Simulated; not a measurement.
# BaBe6H12: a trial structure relaxed, part 3 of 3

Where does this trial cell of BaBe6H12 go when cell and atoms are let free?

DFT PBE, scalar-relativistic, plane waves, PAW.

## Step 4: Full relaxation

The end of the coarse run is made exact in the group found at a tolerance of 0.06 Å and reduced to its primitive cell.

The input, input.yaml:

```yaml
crystal:
  lattice:
    - [-3.5033485921, 3.5033485921, 3.5033485921]
    - [3.5033485921, -3.5033485921, 3.5033485921]
    - [3.5033485921, 3.5033485921, -3.5033485921]
  atoms:
    - { symbol: Ba, position: [0.0, 0.0, 0.0] }
    - { symbol: Be, position: [0.75, 0.25, 0.5] }
    - { symbol: Be, position: [0.25, 0.75, 0.5] }
    - { symbol: Be, position: [0.5, 0.25, 0.75] }
    - { symbol: Be, position: [0.75, 0.5, 0.25] }
    - { symbol: Be, position: [0.5, 0.75, 0.25] }
    - { symbol: Be, position: [0.25, 0.5, 0.75] }
    - { symbol: H, position: [0.7038344378, 0.4076688757, 0.7038344378] }
    - { symbol: H, position: [0.5923311243, 0.2961655622, 0.2961655622] }
    - { symbol: H, position: [0.7038344378, 0.0, 0.2961655622] }
    - { symbol: H, position: [0.0, 0.2961655622, 0.7038344378] }
    - { symbol: H, position: [0.2961655622, 0.0, 0.7038344378] }
    - { symbol: H, position: [0.0, 0.7038344378, 0.2961655622] }
    - { symbol: H, position: [0.2961655622, 0.5923311243, 0.2961655622] }
    - { symbol: H, position: [0.4076688757, 0.7038344378, 0.7038344378] }
    - { symbol: H, position: [0.7038344378, 0.2961655622, 0.0] }
    - { symbol: H, position: [0.2961655622, 0.2961655622, 0.5923311243] }
    - { symbol: H, position: [0.7038344378, 0.7038344378, 0.4076688757] }
    - { symbol: H, position: [0.2961655622, 0.7038344378, 0.0] }
basis:
  ecutwfc: 420
kpoints:
  mp_grid: { grid: [8, 8, 8] }
hamiltonian:
  xc: pbe
scf:
  occupations: { method: gaussian, width: 0.1 }
output:
  forces: true
  stress: true
  eigenvalues: true
relax:
  adjacent_minimum: "off"
  f_tol: 0.01
  max_steps: 80
  cell: { stress_tol: 0.05 }
```

The run is started by

```bash
> dft run input.yaml --threads 1 --pin off --max-ram 2048MiB --backend cpu --events-out ev --progress --plain --runs-dir out
```

Log:

```text
Warning: RAYON_NUM_THREADS=1 ignored (pool sized by the plan → 1); use --threads N
Engine: dft, x86_64-unknown-linux-gnu
Pseudopotentials: kind: paw
Pseudopotential: Ba, paw, valence charge 10, recommended cutoff 420 eV (normal), Ba.paw
Pseudopotential: Be, paw, valence charge 2, recommended cutoff 420 eV (normal), Be.paw
Pseudopotential: H, paw, valence charge 1, recommended cutoff 420 eV (normal), H.paw
Functional definition: PBE
  parameter kappa = 0.804
  parameter beta = 0.06672455060314922
  exchange = pbe_x(kappa = kappa, mu = beta*pi^2/3)
  correlation = pbe_c(beta = beta)
Crystal: 19 atoms, lattice volume = 171.993 Å³
Basis set: ecut = 420 eV, 3367 PW (Γ), exchange–correlation on 90×90×90 points (8 copies of the dense FFT grid, shifted against one another)
Bands: 36, of which v1, the nominal top of the filled ones, is band 17 counted from 1 (16 counted from 0)
Symmetry: 48 space group operations
Space group: Im-3m (ITA 229), of the structure as read, at distance tolerance 5.6e-5 Å
k-points: 29 of 512
Non-local potential: Ba, projectors of the file, l = 0: 3, l = 1: 2, l = 2: 2, l = 3: 2
Non-local potential: Be, projectors of the file, l = 0: 2, l = 1: 2, l = 2: 1
Non-local potential: H, projectors of the file, l = 0: 2, l = 1: 1
PAW form: soft (Blöchl's): semilocal exchange-correlation on the pseudo side does not see the compensation charge
PAW one-centre angular grid: Ba, 194 points (default); XC on 64 Gauss nodes
PAW one-centre angular grid: Be, 110 points (default); XC on 64 Gauss nodes
PAW one-centre angular grid: H, 110 points (default); XC on 64 Gauss nodes
Initial density: superposition of atomic densities (neutral atoms: chi_scale 0, normalization atom), corrected by the library's trained network
Initial wavefunctions: pseudopotential atomic-orbital guess
Functional: x = pbe(κ = 0.804, μ = 0.2195149727645171), c = pbe(β = 0.06672455060314922)
SCF iter   1: F=—  HF=-6696.503180 eV  |F-HF|=—  |Δ(HF+E_count)|=         —  Δρ=4.79e-3  dr2=1.22e-1  ethr=1.77e-3  ⟨swp⟩=8.9  Hψ=6711  notcnv=0  defer=164
preconditioner: auto → Kerker (q_TF=auto, 2.082 Å⁻¹)  [metal: Δε(μ)=0.045 eV  Ē_g=11.371 eV  σ=0.100 eV  W_gap=0.25  n_scr=18 (ndim 8)  ℏωp=16.0 eV  f_vac=0.000  D(μ)=3.58/eV (n_scr^D=18)]
SCF iter   2: F=—  HF=-6696.490121 eV  |F-HF|=—  |Δ(HF+E_count)|=   1.31e-2  Δρ=3.33e-3  dr2=6.25e-2  ethr=3.58e-4  ⟨swp⟩=1.0  Hψ=1277  notcnv=0  defer=189
SCF iter   3: F=—  HF=-6696.477098 eV  |F-HF|=—  |Δ(HF+E_count)|=   1.30e-2  Δρ=7.55e-4  dr2=3.43e-3  ethr=1.84e-4  ⟨swp⟩=3.1  Hψ=1291  notcnv=0  defer=189
SCF iter   4: F=—  HF=-6696.476432 eV  |F-HF|=—  |Δ(HF+E_count)|=   6.66e-4  Δρ=2.27e-4  dr2=1.75e-4  ethr=1.01e-5  ⟨swp⟩=3.0  Hψ=1185  notcnv=0  defer=189
SCF iter   5: F=—  HF=-6696.476424 eV  |F-HF|=—  |Δ(HF+E_count)|=   7.68e-6  Δρ=5.79e-5  dr2=8.29e-6  ethr=5.13e-7  ⟨swp⟩=2.0  Hψ=1182  notcnv=0  defer=189
SCF iter   6: F=—  HF=-6696.476540 eV  |F-HF|=—  |Δ(HF+E_count)|=   1.16e-4  Δρ=1.05e-5  dr2=2.38e-7  ethr=2.44e-8  ⟨swp⟩=2.0  Hψ=1518  notcnv=0  defer=337
SCF iter   7: F=-6696.476540 eV  HF=-6696.476540 eV  |F-HF|=2.56e-8  |Δ(HF+E_count)|=   4.31e-7  Δρ=2.43e-6  dr2=1.44e-8  ethr=2.94e-10  ⟨swp⟩=13.4  Hψ=7326  notcnv=0
SCF 1 converged in 7 iterations: F = -6696.476540 eV  dr2 = 1.44e-8
relax step   1: F+E_penalty+E_count = -6696.47654047 eV  Δ(F+E_penalty+E_count) = +0.000e0 eV  max|allowed force component| = 3.883e-3 eV/Å  Δτ_max = 0.0000 Å  P = +0.172 GPa  Ω = 171.993 Å³  (7 SCF iters, dr2 threshold 1.00e-7 eV, accepted)
Crystal: 19 atoms, lattice volume = 172.574 Å³
Initial density: handed on by an earlier stage of this run
Initial wavefunctions: those handed on with the density
iter 1 solved again at ethr=4.06e-7 eV; its pass at ethr=3.10e-3 eV (dr2=1.38e-4 eV) is discarded
SCF iter   1: F=—  HF=-6696.476155 eV  |F-HF|=—  |Δ(HF+E_count)|=         —  Δρ=3.14e-4  dr2=1.40e-4  ethr=4.06e-7  ⟨swp⟩=2.0  Hψ=4488  notcnv=0
preconditioner: auto → Kerker (q_TF=auto, 2.081 Å⁻¹)  [metal: Δε(μ)=0.030 eV  Ē_g=11.428 eV  σ=0.100 eV  W_gap=0.17  n_scr=18 (ndim 8)  ℏωp=16.0 eV  f_vac=0.000  D(μ)=3.64/eV (n_scr^D=18)]
SCF iter   2: F=—  HF=-6696.476134 eV  |F-HF|=—  |Δ(HF+E_count)|=   2.08e-5  Δρ=1.68e-4  dr2=4.67e-5  ethr=4.06e-7  ⟨swp⟩=1.0  Hψ=1044  notcnv=0
SCF iter   3: F=—  HF=-6696.476243 eV  |F-HF|=—  |Δ(HF+E_count)|=   1.09e-4  Δρ=2.50e-5  dr2=1.85e-6  ethr=1.37e-7  ⟨swp⟩=2.1  Hψ=1424  notcnv=0
SCF iter   4: F=—  HF=-6696.476244 eV  |F-HF|=—  |Δ(HF+E_count)|=   1.14e-6  Δρ=5.38e-6  dr2=8.64e-8  ethr=5.45e-9  ⟨swp⟩=2.0  Hψ=1426  notcnv=0
SCF iter   5: F=-6696.476244 eV  HF=-6696.476244 eV  |F-HF|=1.61e-9  |Δ(HF+E_count)|=   1.87e-8  Δρ=1.37e-6  dr2=5.75e-9  ethr=2.18e-10  ⟨swp⟩=9.9  Hψ=5562  notcnv=0
SCF 2 converged in 5 iterations: F = -6696.476244 eV  dr2 = 5.75e-9
relax step   2: F+E_penalty+E_count = -6696.47624389 eV  Δ(F+E_penalty+E_count) = +2.966e-4 eV  max|allowed force component| = 2.270e-3 eV/Å  Δτ_max = 0.0016 Å  P = +0.039 GPa  Ω = 172.574 Å³  energy of the carried Pulay correction = -5.947e-4 eV  (5 SCF iters, dr2 threshold 7.40e-8 eV, accepted)
Initial wavefunctions: pseudopotential atomic-orbital guess (no wavefunctions were taken with the density)
iter 1 solved again at ethr=2.65e-7 eV; its pass at ethr=3.10e-3 eV (dr2=9.02e-5 eV) is discarded
SCF iter   1: F=—  HF=-6696.476823 eV  |F-HF|=—  |Δ(HF+E_count)|=         —  Δρ=1.22e-5  dr2=3.04e-8  ethr=2.65e-7  ⟨swp⟩=6.7  Hψ=10129  notcnv=0  defer=6
eigensolver tolerance schedule: the retry pair's looser diagonalisation over-reported the residual by 2964.42 of it (diagonalisation noise at 0.34 of the residual, at the tolerance the schedule requests for it); recorded, not acted on — ethr = c·dr2/N_el stays at c = 1.0e-1
preconditioner: auto → Kerker (q_TF=auto, 2.081 Å⁻¹)  [metal: Δε(μ)=0.029 eV  Ē_g=11.431 eV  σ=0.100 eV  W_gap=0.16  n_scr=18 (ndim 8)  ℏωp=16.0 eV  f_vac=0.000  D(μ)=3.64/eV (n_scr^D=18)]
SCF iter   2: F=—  HF=-6696.476936 eV  |F-HF|=—  |Δ(HF+E_count)|=   1.13e-4  Δρ=6.50e-6  dr2=1.00e-8  ethr=8.94e-11  ⟨swp⟩=2.6  Hψ=1722  notcnv=0  defer=6
SCF iter   3: F=—  HF=-6696.476936 eV  |F-HF|=—  |Δ(HF+E_count)|=   5.59e-8  Δρ=3.96e-7  dr2=5.06e-10  ethr=2.95e-11  ⟨swp⟩=2.0  Hψ=1292  notcnv=0  defer=6
SCF iter   4: F=-6696.476936 eV  HF=-6696.476936 eV  |F-HF|=5.82e-11  |Δ(HF+E_count)|=  3.18e-11  Δρ=1.47e-7  dr2=1.18e-10  ethr=1.00e-12  ⟨swp⟩=11.9  Hψ=5266  notcnv=0
SCF 3 converged in 4 iterations: F = -6696.476936 eV  dr2 = 1.18e-10
relax step   3: F+E_penalty+E_count = -6696.47693593 eV  Δ(F+E_penalty+E_count) = -6.920e-4 eV  max|allowed force component| = 2.286e-3 eV/Å  Δτ_max = 0.0000 Å  P = +0.042 GPa  Ω = 172.574 Å³  stress off target by 4.20e-2 GPa  SCF on the basis re-selected at this cell (its energy is not comparable with the rows above)  (4 SCF iters)
basis re-selected at this cell: Δ(F+E_penalty+E_count) = -6.920e-4 eV, ΔP = +0.003 GPa vs the last step (what re-selecting the basis moved, of the pressure what is left beyond the Pulay correction that the steps carried, after the strain that the cell walked since its last selection, with what the two solves' SCF thresholds leave and, on support functions, any second-order correction that the steps lacked; it is no measure of the basis error at this ecutwfc). This SCF's stress stands 4.20e-2 GPa from its target on what of the cell is left free (relax.cell.stress_tol is 5.00e-2 GPa) and its largest allowed force component is 2.29e-3 eV/Å (relax.f_tol is 1.00e-2 eV/Å): within both
SCF converged after 4 iterations
Free energy (F): -6696.476936 eV
Harris-Foulkes:  -6696.476936 eV  (|F-HF|=5.82e-11)
Internal energy: -6696.458757 eV  (E = F + TS)
E sigma→0 (E₀):  -6696.467846 eV
Entropy (-TS):   -0.018179 eV (-0.957 meV/atom)
Fermi energy:    4.204742 eV
--- Per-component energies (eV) ---
  E_band       = -134.021692
  E_kinetic    = 454.977972
  E_local      = -532.005748  (includes V_loc(G=0)·N_el)
  E_nonlocal   = 101.977122
  E_hartree    = 145.083782
  E_xc         = -392.631407
  E_vxc        = -397.028744  (∫ρ·V_xc dr)
  E_paw        = -5589.302274  (= ΣΔE_a)
  E_vpaw       = -52.093786  (= ΣTr[D̂ρ^β])
  E_aug_tail   = -0.015962  (compensation charges beyond the density's cutoff)
  E_ewald      = -884.542241
  E_smearing   = -0.018179  (= −TS)
  E_closure    = 0.000000  (closes the sum)
  Σ components = -6696.476936   (vs F -6696.476936, Δ=0.00e0)
--- Forces (eV/Å), atoms counted from 1 ---
  atom   1  Ba     0.00000000    -0.00000000     0.00000000
  atom   2  Be     0.00000000     0.00000000     0.00000000
  atom   3  Be     0.00000000    -0.00000000     0.00000000
  atom   4  Be     0.00000000    -0.00000000     0.00000000
  atom   5  Be     0.00000000     0.00000000     0.00000000
  atom   6  Be    -0.00000000    -0.00000000    -0.00000000
  atom   7  Be    -0.00000000     0.00000000    -0.00000000
  atom   8  H      0.00228601    -0.00000000     0.00228601
  atom   9  H     -0.00000000    -0.00228601    -0.00228601
  atom  10  H     -0.00228601     0.00000000     0.00228601
  atom  11  H      0.00000000     0.00228601    -0.00228601
  atom  12  H      0.00228601    -0.00000000    -0.00228601
  atom  13  H     -0.00000000    -0.00228601     0.00228601
  atom  14  H     -0.00228601     0.00000000    -0.00228601
  atom  15  H      0.00000000     0.00228601     0.00228601
  atom  16  H     -0.00228601     0.00228601    -0.00000000
  atom  17  H     -0.00228601    -0.00228601     0.00000000
  atom  18  H      0.00228601     0.00228601    -0.00000000
  atom  19  H      0.00228601    -0.00228601    -0.00000000
  max |Σ_I F_I| component: 1.61e-17 eV/Å
--- Stress (GPa, compression-positive) ---
        0.041951       0.000000       0.000000
       -0.000000       0.041951      -0.000000
       -0.000000       0.000000       0.041951
  P = ⅓ Tr σ = 0.0420 GPa (0.420 kbar)
--- Band table (eV; the first three rows and the last of 29) ---
  k-point 0: bands = ["-24.6409", "-9.8065", "-9.8065", "-9.8065", "-5.6420", "-2.7221", "-2.7221", "-2.7221", "-1.5892", "-1.5892", "-1.5892", "-0.2172", "-0.2172", "0.1520", "0.1520", "0.1520", "4.0874", "4.0874", "7.6580", "7.6580", "7.6580", "7.7467", "8.0166", "8.0166", "8.0166", "9.4236", "9.4236", "10.1849", "10.1849", "10.1849", "10.2923", "10.7865", "10.7865", "10.7865", "10.8013", "10.8463"]
  k-point 1: bands = ["-24.6408", "-9.8142", "-9.8086", "-9.8060", "-5.5603", "-2.9692", "-2.8281", "-2.7089", "-1.6167", "-1.5080", "-1.4316", "-0.5249", "-0.2705", "0.2395", "0.3613", "0.5064", "4.1128", "4.1573", "7.0990", "7.2988", "7.5668", "7.7100", "7.8392", "8.1028", "8.4584", "9.2521", "9.3866", "9.6309", "10.0333", "10.3128", "10.4792", "10.7429", "10.7655", "10.8560", "10.9371", "10.9690"]
  k-point 2: bands = ["-24.6406", "-9.8323", "-9.8136", "-9.8050", "-5.3268", "-3.4663", "-3.0183", "-2.6702", "-1.6749", "-1.4526", "-1.1105", "-0.9009", "-0.3322", "0.4500", "0.8424", "1.0180", "4.1695", "4.2368", "6.4597", "6.9261", "6.9279", "7.3082", "7.8465", "8.3158", "8.6257", "8.9193", "9.3184", "9.4056", "10.1531", "10.2709", "10.3533", "10.6051", "10.7847", "10.8584", "10.8669", "11.0082"]
  k-point 28: bands = ["-24.6399", "-9.8384", "-9.8384", "-9.8384", "-3.8535", "-3.8535", "-3.4475", "-3.4475", "-3.4475", "-1.1349", "-1.1349", "-1.1349", "1.5299", "1.5299", "1.5299", "1.6963", "2.9547", "6.9030", "6.9030", "6.9030", "7.5633", "7.5633", "7.5633", "7.5956", "7.5956", "8.0448", "8.2971", "8.2971", "8.7106", "8.7106", "8.7106", "9.5851", "9.5851", "9.5851", "10.7348", "10.7348"]
--- Relaxed structure (2 steps of the walk, 2 accepted, 1 SCFs on fresh bases) ---
  F+E_penalty+E_count = -6696.47693593 eV   max|allowed force component| = 2.286e-3 eV/Å   (the final SCF, on the basis selected at the relaxed cell)
  cell:  # Å, volume = 172.5742 Å³
    - [-3.5072920130901677, 3.5072920130901677, 3.5072920130901677]
    - [3.5072920130901677, -3.5072920130901677, 3.5072920130901677]
    - [3.5072920130901677, 3.5072920130901677, -3.5072920130901677]
  atoms:
    - { symbol: Ba, position: [-9.772925086259941e-21, -1.1401745933969921e-20, -4.8864625431299745e-21] }
    - { symbol: Be, position: [0.75, 0.25, 0.5] }
    - { symbol: Be, position: [0.25, 0.75, 0.5] }
    - { symbol: Be, position: [0.5, 0.25, 0.75] }
    - { symbol: Be, position: [0.75, 0.5, 0.25] }
    - { symbol: Be, position: [0.5, 0.75, 0.25] }
    - { symbol: Be, position: [0.25, 0.5, 0.75] }
    - { symbol: H, position: [0.7036716078882229, 0.40734321577644583, 0.7036716078882229] }
    - { symbol: H, position: [0.5926567842235542, 0.2963283921117771, 0.29632839211177714] }
    - { symbol: H, position: [0.7036716078882229, 0.0, 0.2963283921117771] }
    - { symbol: H, position: [0.0, 0.2963283921117771, 0.7036716078882229] }
    - { symbol: H, position: [0.2963283921117771, 0.0, 0.7036716078882229] }
    - { symbol: H, position: [0.0, 0.7036716078882229, 0.2963283921117771] }
    - { symbol: H, position: [0.2963283921117771, 0.5926567842235542, 0.29632839211177714] }
    - { symbol: H, position: [0.40734321577644583, 0.7036716078882229, 0.7036716078882229] }
    - { symbol: H, position: [0.7036716078882229, 0.2963283921117771, 0.0] }
    - { symbol: H, position: [0.29632839211177714, 0.29632839211177714, 0.5926567842235543] }
    - { symbol: H, position: [0.7036716078882229, 0.7036716078882229, 0.40734321577644583] }
    - { symbol: H, position: [0.2963283921117771, 0.7036716078882229, 0.0] }
```

Run time: 23 s. Hardware: 1 thread of Intel Xeon Platinum 8488C (Sapphire Rapids), shared host; peak memory 0.57 GiB.

The steps of the relaxation:

```
step  energy from step 1 (eV/cell)  largest force component (eV/Å)  pressure (GPa)  volume (Å³)
   1                        0.0000                          0.0039            0.17       171.99
   2                        0.0003                          0.0023            0.04       172.57
   3                       -0.0004                          0.0023            0.04       172.57
```

Step 1 is the start. Step 3 repeats the geometry before it on a plane-wave basis chosen anew for that cell, so its energy need not be comparable with the rows above.

Lengths and angles in the start's conventional setting:

|  | before | after | change |
| --- | --- | --- | --- |
| a (Å) | 7.007 | 7.015 | +0.1 % |
| b (Å) | 7.007 | 7.015 | +0.1 % |
| c (Å) | 7.007 | 7.015 | +0.1 % |
| volume (Å³/atom) | 9.05 | 9.08 | +0.3 % |
| shortest distance (Å) | 1.464 | 1.465 | +0.1 % |
| space group (0.01 Å) | Im-3m | Im-3m | same |

Forces and stress were held to the start's 48 operations: a distortion of lower symmetry was not tested.

## Step 5: Outcome

What follows sums up all 3 parts. Changes of volume or cell count from the first structure of part 1.

```
                                                              quantity                                                                      value
                                symmetry at the end (tolerance 0.05 Å)                                                space group Im-3m (No. 229)
                                                     conventional cell  a = 7.015 Å, b = 7.015 Å, c = 7.015 Å, α = 90.00°, β = 90.00°, γ = 90.00°
                                                                volume                                                               9.08 Å³/atom
energy over the elements (uncorrected; H, N, O, F and Cl as molecules)                                                              +0.01 eV/atom
                                                       gap on the mesh                                                               none (metal)
```

In words: The space group Im-3m (No. 229) is kept, and the volume per atom grows by 12.1 % from the first guess. The formation energy of this structure is too near zero to say whether it is bound against the elements. No finished test with a distortion of lower symmetry is shown, so the end may be a saddle point.
